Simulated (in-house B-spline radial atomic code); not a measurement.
# Mc¹⁰⁷⁺: excited configurations

Aim: the energies of several excited configurations of Mc¹⁰⁷⁺ above a reference configuration, each from its own self-consistent run.

Program: in-house B-spline radial atomic code version 1. Level of theory: Dirac-Hartree-Fock, average of configuration, Fermi nucleus, basis-set limit. These are calculated values, not measurements, unless marked.

## 1. The system

- element: moscovium (Z = 115)
- charge: +107
- electrons: 8
- configuration: [He] 2s2 2p4
- Hamiltonian: Dirac-Coulomb
- nucleus: Fermi, rms radius 6.104 fm

The outer shells:

[He] 2s2 2p4
```
[He] core
2s [↑↓]
2p [↑↓][↑ ][↑ ]
```

The boxes draw the filling by Hund's rule, which heavy ions in jj coupling don't follow; these runs average over all states of the configuration.

The configuration is taken from the isoelectronic series, and need not be the lowest at this charge.

Settings, as recorded:

```ini
Z = 115
electrons = 8.0
configuration = [He] 2s2 2p4
hamiltonian = dirac
method = hf
spin_polarised = False
nucleus = fermi
rms_radius = 6.103572572549927
mass_number = 290
atomic_mass = 290.196235
speed_of_light = 137.035999084
```

From the earlier run of the reference: total energy -28240.805694 hartree. Levels, eight at most:

```csv
orbital,occupation,energy (eV),<r> (bohr)
1s1/2,2,-222081.7,0.009294
2s1/2,2,-56414.9,0.03750
2p1/2,1.33333,-55775.0,0.02872
2p3/2,2.66667,-42561.5,0.04197
```

## 2. [He] 2s1 2p4 5d1

Changes to the settings of step 1:

```diff
@@ -2,3 +2,3 @@
 electrons = 8.0
-configuration = [He] 2s2 2p4
+configuration = [He] 2s1 2p4 5d1
 hamiltonian = dirac
```

Main fields of the result record, rounded:

```text
status: converged
scf [iteration, energy, orbital gradient]:
  - [1, -26389.3479527, 22.3]
  - [2, -26409.6170427, 0.363]
  - [3, -26409.6212225, 0.179]
  - [4, -26409.6222331, 0.0878]
  - [5, -26409.6225553, 0.00142]
  - [6, -26409.6225554, 1.11e-06]
energy [hartree]: {"total": -26409.6225554, "kinetic": 43644.7795189, "nuclear": -70773.2177494, "coulomb": 881.243358925, "exact_exchange": -162.427683864}
breit [hartree]: {"gaunt": 50.09838, "retardation": -3.271828, "frequency_dependence": -1.528265}
qed [hartree]: {"uehling": -32.20994, "wichmann_kroll": 2.067757}
recoil [hartree]: 0.0344185
orbitals [hartree, bohr; first row names the columns]:
  - ["name", "occ", "eps", "<r>"]
  - ["1s1/2", 2.0, -8190.7379, 0.0092935]
  - ["2s1/2", 1.0, -2093.1895, 0.037366]
  - ["2p1/2", 1.3333, -2070.4182, 0.028598]
  - ["2p3/2", 2.6667, -1580.1304, 0.041795]
  - ["5d3/2", 0.4, -245.36124, 0.30035]
  - ["5d5/2", 0.6, -239.5975, 0.30862]
sum_r [bohr^k]: {"-1": 616.4143, "1": 0.5108466, "2": 0.115397}
energy_minus_base [hartree]: 1831.18314
```

Run time: 0.39 s. Hardware: 1 thread, shared host.

energy_minus_base is the energy less that of the reference run.

## 3. Run with [He] 2s2 2p3 6s1

Changes to the settings of step 2:

```diff
@@ -2,3 +2,3 @@
 electrons = 8.0
-configuration = [He] 2s1 2p4 5d1
+configuration = [He] 2s2 2p3 6s1
 hamiltonian = dirac
```

Result record:

```text
status: converged
scf [iteration, energy, orbital gradient]:
  - [1, -26683.4115626, 14.7]
  - [2, -26702.1845568, 0.147]
  - [3, -26702.1872287, 0.0724]
  - [4, -26702.1878784, 0.0356]
  - [5, -26702.1880871, 0.000569]
  - [6, -26702.1880871, 1.63e-06]
  - [7, -26702.1880871, 8.59e-09]
energy [hartree]: {"total": -26702.1880871, "kinetic": 45138.0794954, "nuclear": -72548.1152718, "coulomb": 886.500061268, "exact_exchange": -178.652371956}
breit [hartree]: {"gaunt": 49.76963, "retardation": -3.071085, "frequency_dependence": -1.068472}
qed [hartree]: {"uehling": -34.86553, "wichmann_kroll": 2.215346}
recoil [hartree]: 0.03870337
orbitals [hartree, bohr; first row names the columns]:
  - ["name", "occ", "eps", "<r>"]
  - ["1s1/2", 2.0, -8192.164, 0.0092886]
  - ["2s1/2", 2.0, -2092.0912, 0.037382]
  - ["2p1/2", 1.0, -2072.2071, 0.028613]
  - ["2p3/2", 2.0, -1583.196, 0.041769]
  - ["6s1/2", 1.0, -187.23096, 0.43055]
sum_r [bohr^k]: {"-1": 631.9425, "1": 0.6360436, "2": 0.2171379}
energy_minus_base [hartree]: 1538.61761
```

Run time: 0.33 s. Hardware: 1 thread, shared host.

## 4. Run with [He] 2s2 2p3 6g1

Changes to the settings of step 3:

```diff
@@ -2,3 +2,3 @@
 electrons = 8.0
-configuration = [He] 2s2 2p3 6s1
+configuration = [He] 2s2 2p3 6g1
 hamiltonian = dirac
```

Result record:

```text
status: converged
scf [iteration, energy, orbital gradient]:
  - [1, -26659.788765, 14.5]
  - [2, -26678.6164811, 0.134]
  - [3, -26678.6189422, 0.0659]
  - [4, -26678.6195415, 0.0324]
  - [5, -26678.6197344, 0.000528]
  - [6, -26678.6197344, 2.6e-06]
  - [7, -26678.6197344, 8.46e-09]
energy [hartree]: {"total": -26678.6197344, "kinetic": 45049.1746924, "nuclear": -72434.234661, "coulomb": 884.779496999, "exact_exchange": -178.339262853}
breit [hartree]: {"gaunt": 49.63513, "retardation": -3.050495, "frequency_dependence": -1.071375}
qed [hartree]: {"uehling": -34.77878, "wichmann_kroll": 2.210422}
recoil [hartree]: 0.03866223
orbitals [hartree, bohr; first row names the columns]:
  - ["name", "occ", "eps", "<r>"]
  - ["1s1/2", 2.0, -8192.5783, 0.0092885]
  - ["2s1/2", 2.0, -2092.1869, 0.03738]
  - ["2p1/2", 1.0, -2072.4079, 0.02861]
  - ["2p3/2", 2.0, -1583.2893, 0.041765]
  - ["6g7/2", 0.44444, -164.14419, 0.39935]
  - ["6g9/2", 0.55556, -163.27726, 0.40233]
sum_r [bohr^k]: {"-1": 630.9492, "1": 0.6064841, "2": 0.1903429}
energy_minus_base [hartree]: 1562.18596
```

Wall time 0.53 s (1 thread, shared host).

## 5. Configuration [He] 2s1 2p5

Changes to the settings of step 4:

```diff
@@ -2,3 +2,3 @@
 electrons = 8.0
-configuration = [He] 2s2 2p3 6g1
+configuration = [He] 2s1 2p5
 hamiltonian = dirac
```

Result record:

```text
status: converged
scf [iteration, energy, orbital gradient]:
  - [1, -27871.5274063, 21.8]
  - [2, -27892.1996073, 0.404]
  - [3, -27892.2053675, 0.198]
  - [4, -27892.2067529, 0.0973]
  - [5, -27892.2071915, 0.00178]
  - [6, -27892.2071917, 3.35e-06]
  - [7, -27892.2071917, 7.19e-09]
energy [hartree]: {"total": -27892.2071917, "kinetic": 45844.3959228, "nuclear": -74607.8930451, "coulomb": 1060.01782153, "exact_exchange": -188.727890889}
breit [hartree]: {"gaunt": 55.7051, "retardation": -3.917702, "frequency_dependence": -1.902247}
qed [hartree]: {"uehling": -32.49524, "wichmann_kroll": 2.091378}
recoil [hartree]: 0.03360262
orbitals [hartree, bohr; first row names the columns]:
  - ["name", "occ", "eps", "<r>"]
  - ["1s1/2", 2.0, -8161.1078, 0.009299]
  - ["2s1/2", 1.0, -2075.6232, 0.037478]
  - ["2p1/2", 1.6667, -2049.1877, 0.028709]
  - ["2p3/2", 3.3333, -1562.3297, 0.041994]
sum_r [bohr^k]: {"-1": 649.7656, "1": 0.2439044, "2": 0.01097284}
energy_minus_base [hartree]: 348.598502
```

Wall time 0.26 s (1 thread, shared host).

## 6. Configuration [He] 2s2 2p3 5d1

Changes to the settings of step 5:

```diff
@@ -2,3 +2,3 @@
 electrons = 8.0
-configuration = [He] 2s1 2p5
+configuration = [He] 2s2 2p3 5d1
 hamiltonian = dirac
```

Result record:

```text
status: converged
scf [iteration, energy, orbital gradient]:
  - [1, -26738.0656415, 14.5]
  - [2, -26756.8470536, 0.134]
  - [3, -26756.8495542, 0.0659]
  - [4, -26756.8501629, 0.0324]
  - [5, -26756.8503587, 0.000533]
  - [6, -26756.8503588, 2.62e-06]
  - [7, -26756.8503588, 8.8e-09]
energy [hartree]: {"total": -26756.8503588, "kinetic": 45140.0669821, "nuclear": -72613.4734456, "coulomb": 895.141640233, "exact_exchange": -178.585535526}
breit [hartree]: {"gaunt": 49.71968, "retardation": -3.071007, "frequency_dependence": -1.070866}
qed [hartree]: {"uehling": -34.77765, "wichmann_kroll": 2.210359}
recoil [hartree]: 0.03874306
orbitals [hartree, bohr; first row names the columns]:
  - ["name", "occ", "eps", "<r>"]
  - ["1s1/2", 2.0, -8191.0149, 0.0092885]
  - ["2s1/2", 2.0, -2090.7838, 0.037384]
  - ["2p1/2", 1.0, -2070.9475, 0.028613]
  - ["2p3/2", 2.0, -1581.9281, 0.041771]
  - ["5d3/2", 0.4, -245.35655, 0.30035]
  - ["5d5/2", 0.6, -239.58445, 0.30863]
sum_r [bohr^k]: {"-1": 632.5078, "1": 0.510821, "2": 0.1153518}
energy_minus_base [hartree]: 1483.95534
```

It took 0.47 s on 1 thread, shared host.

## 7. Energies above the reference

| net move | configuration | energy above the reference (eV) | largest <r> (bohr) |
| --- | --- | --- | --- |
| 2s → 2p | [He] 2s1 2p5 | 9485.85 | 0.0420 |
| 2p → 5d | [He] 2s2 2p3 5d1 | 40380.5 | 0.309 |
| 2p → 6s | [He] 2s2 2p3 6s1 | 41867.9 | 0.431 |
| 2p → 6g | [He] 2s2 2p3 6g1 | 42509.2 | 0.402 |
| 2s → 5d | [He] 2s1 2p4 5d1 | 49829.0 | 0.309 |

Quantum defects of the promoted electron, δ = n − ζ/√(−2ε) with ζ = 108 and ε its orbital energy in hartree:

| promotion | δ |
| --- | --- |
| 2p → 5d | 0.090 |
| 2p → 6s | 0.419 |
| 2p → 6g | 0.031 |
| 2s → 5d | 0.090 |

At the bottom stands 2s → 2p (9485.85 eV), at the top 2s → 5d (49829.0 eV). 1 of them lies more than 2 % above the ionisation threshold that Koopmans' theorem gives (42561.5 eV), where such states can decay by emitting an electron. Of those tabulated, the defect is largest for 6s (0.42) and least for 6g (0.03); at this charge much of the defect is relativistic. These are averages over configurations, without correlation, not spectroscopic levels.
